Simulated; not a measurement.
# LaSiI: the cost of one run

Method: DFT PBE, scalar-relativistic, plane waves, PAW.

### 1 The starting structure

It takes space group P-3m1 (No. 164, trigonal). The conventional cell has a = 4.255 Å, b = 4.255 Å, c = 12.149 Å, α = 90.00°, β = 90.00°, γ = 120.00°. Around I (site symmetry 3m) lie 3 La at 3.29 Å. La (site symmetry 3m) is surrounded by 6 Si at 3.16 to 3.25 Å and 3 I at 3.29 Å. Around Si (site symmetry 3m) lie 3 Si at 2.46 Å and 6 La at 3.16 to 3.25 Å.

As a file:

```xyz
6
Lattice="4.2553 0.0000 0.0000 -2.1276 3.6852 0.0000 0.0000 0.0000 12.1491" Properties=species:S:1:pos:R:3 pbc="T T T"
I     0.0000    2.4568    7.8929
I     2.1276    1.2284    4.2562
La    0.0000    0.0000    2.0611
La    0.0000    0.0000   10.0880
Si    0.0000    2.4568    0.0672
Si    2.1276    1.2284   12.0819
```

### 2 At the starting volume (PBE, 6×6×2 mesh)

Input file input.yaml:

```yaml
crystal:
  lattice:
    - [4.25529868, 0.0, 0.0]
    - [-2.12764934, 3.68519676, 0.0]
    - [0.0, 0.0, 12.14912117]
  atoms:
    - { symbol: I, position: [0.3333333333, 0.6666666667, 0.64966844] }
    - { symbol: I, position: [0.6666666667, 0.3333333333, 0.35033156] }
    - { symbol: La, position: [0.0, 0.0, 0.1696532] }
    - { symbol: La, position: [0.0, 0.0, 0.8303468] }
    - { symbol: Si, position: [0.3333333333, 0.6666666667, 0.00553519] }
    - { symbol: Si, position: [0.6666666667, 0.3333333333, 0.99446481] }
basis:
  ecutwfc: 420
kpoints:
  mp_grid: { grid: [6, 6, 2] }
hamiltonian:
  xc: pbe
scf:
  occupations: { method: gaussian, width: 0.1 }
output:
  forces: true
  stress: true
  eigenvalues: true
```

Launch:

```sh
$ dft run input.yaml --threads 8 --pin off --max-ram 14336MiB --backend cpu --events-out ev --progress --plain --runs-dir out
```

**Question.** How long does this run take on 8 threads of Intel Xeon Platinum 8259CL at 2.50GHz (Skylake/Cascade Lake), shared host, and how much memory does it need?

About 1.5 s, with a peak of 0.84 GiB.
